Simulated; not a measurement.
What each level of theory costs: C13H10, SMILES c1ccc2c(c1)Cc1ccccc12, on Neoverse N1 cores, threads left to the program

Program: an electronic-structure code. No other job shared the machine, and each run was timed once from launch to exit. Hardware: an Arm Neoverse N1 node (56 of its 64 cores, memory capped at 64 GiB); an Intel Xeon 6975P-C node (Granite Rapids, 96 cores, 192 hardware threads, 360 GiB); a node with eight NVIDIA H100 80GB cards and 96 AMD EPYC 7R13 cores; a node with four NVIDIA GB200 cards and 144 Grace (Neoverse V2) cores. Times and memory are rounded to two significant figures, and ratios are formed from the unrounded values. A row is a single run, so small differences between rows aren't established. System services beside the runs took up to 3 cores (rounded up). Runs with a thread on every core shared the cores with them. Precision is the program's default, which can work at lower precision in parts of a run. Card memory is the largest of readings taken every 0.4 s, so short peaks can be missed, and it isn't given for runs under about 3 s. It shows what a run took, which needn't be the least that it can run in: the program holds more work at once where threads and free memory allow. The program fits or factors the two-electron integrals of a Gaussian basis by default. It has two schemes, and a run can build a set of factors by either or by both: the log gives each set's size, with a bound on the integrals' error for one scheme and none for the other.

The first rung is HF.

Commands are shown without the flags for output files and display.

```
atoms                                                                   : 23
electrons                                                               : 88
basis                                                                   : cc-pvtz
basis functions                                                         : 530
integral factors (in one run; the count can differ a little by machine) : 3421 (no error bound)
```

The input file:

```yaml
crystal:
  periodic: [false, false, false]
  atoms:
    - { symbol: C, position_ang: [3.4400, -0.0300, 0.0400] }
    - { symbol: C, position_ang: [2.9500, -1.3400, 0.0600] }
    - { symbol: C, position_ang: [1.5700, -1.6000, 0.0500] }
    # ... 19 more atoms, left out here ...
    - { symbol: H, position_ang: [-1.3900, -2.5200, 0.0300] }
basis:
  gaussian: { orbitals: cc-pvtz }
hamiltonian: { xc: hf }
```

Command for every rung:

```bash
taskset -c 8-63 dft run input.yaml --backend cpu --max-ram 64GiB
```

Lines that stand in the other rungs' inputs in place of, or beside, those above:

```yaml
# PBE
hamiltonian: { xc: pbe }
# r2SCAN
hamiltonian: { xc: r2scan }
# PBE0
hamiltonian: { xc: pbe0 }
# wB97M-V
hamiltonian: { xc: { name: wB97M-V } }
# MP2
correlation: { method: mp2 }
# (no hamiltonian line)
# RPA on PBE0
hamiltonian: { xc: pbe0 }
correlation: { method: rpa }
```

```csv
level,wall time,against HF,stage clocks,of them the mean-field stage,outside them,integral factors,SCF iterations,threads,host memory (GiB),remarks
HF,2.9 s,1.0,2.8 s,,0.11 s,3421 (no error bound),13,56,2.6,
PBE0,3.8 s,1.3,3.6 s,,0.15 s,2849 (no error bound),18,56,2.8,
r2SCAN,4.9 s,1.7,4.7 s,,0.16 s,2732 (no error bound),23,56,2.0,
MP2,9.1 s,3.1,9.0 s,7.9 s,0.13 s,3079 (error up to 1.1e-3 eV),22,56,3.5,restricted state unstable
wB97M-V,9.6 s,3.3,9.4 s,,0.20 s,2732 (no error bound) and 698 (error up to 7.8e-6 eV),19,56,3.8,
RPA on PBE0,11 s,3.6,10 s,7.3 s,0.17 s,3079 (error up to 1.1e-3 eV),23,56,3.9,
```

The stage clocks are the program's own, summed: the mean-field stage and the correlated steps. The mean-field stage is one clock over all work up to the reference state: integrals, SCF, tests for a lower state where a run makes them, the wait for a card to open. The correlated steps include the solver's set-up. Outside lie the rest of start-up and exit.

SCF iterations count the mean-field evaluations that the program logged over all starts and steps, those after a first convergence included. Functionals ending in -V hold the non-local VV10 term, a sum over pairs of grid points whose cost follows the grid and not the basis. Correlated methods freeze the cores.

«restricted state unstable»: the stability test found that unrestricted orbitals would lower the mean field; the run kept the restricted one. A row without this remark may not have been tested. «workers unbound»: the program didn't bind its workers to cores in this run.

The logs of these runs don't tell the arithmetic, which the program chooses by machine, so the machines needn't compute or store alike.

The correlated rungs have a mean-field stage of their own, with their own integral factors and tests, which can cost more than the first rung's, so the added time isn't the cost of correlation alone.

The same inputs on other machines (Xeon 6975P-C cores, threads left to the program: dft run input.yaml --backend cpu; 1 × H100: dft run input.yaml --backend cuda --devices 1; 1 × GB200: dft run input.yaml --backend cuda --devices 1). Wall time, with the stage clocks in brackets, then large parts of it, card memory and remarks (warnings on the input's settings that the first machine's log also gives are left out). A blank cell is a run that wasn't made, didn't finish or can't be compared:

| level | Xeon 6975P-C cores | 1 × H100 | 1 × GB200 |
| --- | --- | --- | --- |
| HF | 1.7 s (1.7 s; workers unbound) | 2.2 s (1.2 s) | 2.1 s (1.4 s) |
| MP2 | 4.8 s (4.7 s; mean-field stage 4.5 s; restricted state unstable; workers unbound) | 3.2 s (2.1 s; mean-field stage 2.0 s; 6.3 GiB; restricted state unstable) | 2.9 s (2.3 s; mean-field stage 2.3 s; restricted state unstable) |
| PBE | 1.3 s (1.2 s; workers unbound) | 2.6 s (1.5 s) | 2.9 s (2.2 s) |
| PBE0 | 1.9 s (1.8 s; workers unbound) | 2.5 s (1.4 s) | 2.5 s (1.9 s) |
| RPA on PBE0 | 4.9 s (4.7 s; mean-field stage 3.7 s; workers unbound) | 4.1 s (3.0 s; mean-field stage 2.6 s; 8.4 GiB) | 4.0 s (3.4 s; mean-field stage 3.2 s; 7.3 GiB) |
| r2SCAN | 1.8 s (1.7 s; workers unbound) | 3.0 s (1.8 s; 6.5 GiB) | 3.2 s (2.6 s; 6.8 GiB) |
| wB97M-V | 3.8 s (3.6 s; workers unbound) | 3.6 s (2.4 s; 8.1 GiB) | 4.3 s (3.5 s; 8.5 GiB) |

On some of these machines the first rung is short, so ratios to it would be rough, and on cards its stage clocks hold the wait for the card to open.

Task: How long does PBE take on Neoverse N1 cores, threads left to the program?

Result: 2.9 s, at two digits the same as the first rung, in 24 SCF iterations against 13; peak host memory 1.8 GiB. Its integral factors: 2732 (no error bound); in the first rung: 3421 (no error bound).
